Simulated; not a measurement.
Run this with the Python package of the program (0.2.0) and show what comes out.

The script, `c2h9nsi2.py`:
```python
'''Run C2H9NSi2 from an input written out key by key.'''

import dft as az

DECK = '''
crystal:
  periodic: [false, false, false]
  atoms:
    - { symbol: Si, position_ang: [-1.67, 1.7518, -0.2561] }
    - { symbol: C, position_ang: [-0.5793, 1.0977, 1.0399] }
    - { symbol: 'N', position_ang: [0.2341, 0.1277, 0.9642] }
    - { symbol: C, position_ang: [0.5148, -0.6172, -0.2702] }
    - { symbol: Si, position_ang: [1.7328, -1.9757, -0.0423] }
    - { symbol: H, position_ang: [-2.513, 2.9481, 0.2712] }
    - { symbol: H, position_ang: [-0.9289, 2.2976, -1.4402] }
    - { symbol: H, position_ang: [-2.6354, 0.7834, -0.7637] }
    - { symbol: H, position_ang: [-0.6579, 1.6468, 2.0457] }
    - { symbol: H, position_ang: [-0.4969, -1.1048, -0.5397] }
    - { symbol: H, position_ang: [0.7683, 0.0315, -1.0527] }
    - { symbol: H, position_ang: [1.3381, -2.9349, 1.0391] }
    - { symbol: H, position_ang: [3.0093, -1.3678, 0.3113] }
    - { symbol: H, position_ang: [1.871, -2.7135, -1.2777] }
basis:
  gaussian: { orbitals: def2-SVP }
hamiltonian:
  xc: r2scan
'''


def main() -> None:
    session = az.Session.from_yaml(DECK)
    summary = session.plan(threads=1).execute().report

    print('reference energy %16.6f eV' % summary['reference_energy_ev'])
    print('total energy     %16.6f eV' % summary['free_energy_ev'])
    print('occupied orbitals outside the frozen core (up, down):', summary['n_occupied'], ' frozen:', summary['n_frozen'], ' virtual:', summary['n_virtual'])
    symbols = ['Si', 'C', 'N', 'C', 'Si', 'H', 'H', 'H', 'H', 'H', 'H', 'H', 'H', 'H']
    field = summary['mean_field']
    print('<S^2> =', round(abs(field['state']['spin_squared']), 4), ' all-electron relativity setting:', field['relativity'])
    print('passes:', field['passes'])
    if 'symmetry' in field:
        print('occupied orbitals by irrep:', field['symmetry']['occupied'])


if __name__ == '__main__':
    main()
```

```console
$ python c2h9nsi2.py
reference energy    -19452.631483 eV
total energy        -19452.631483 eV
occupied orbitals outside the frozen core (up, down): [28, 28]  frozen: 0  virtual: [95, 95]
<S^2> = 0.0  all-electron relativity setting: none
passes: {'evaluations': 15, 'products': 12}
occupied orbitals by irrep: [{'A': 28}, {'A': 28}]
```

Notes:
- Total energies depend on the basis set; only differences at equal settings carry meaning.
- The geometry is a force-field or estimated start, not a minimum of this method, and the basis set is short of its limit.
- Hardware and time: 7.7 s on 1 thread of Arm Neoverse V1, with other jobs on the host, peak memory 0.22 GiB.
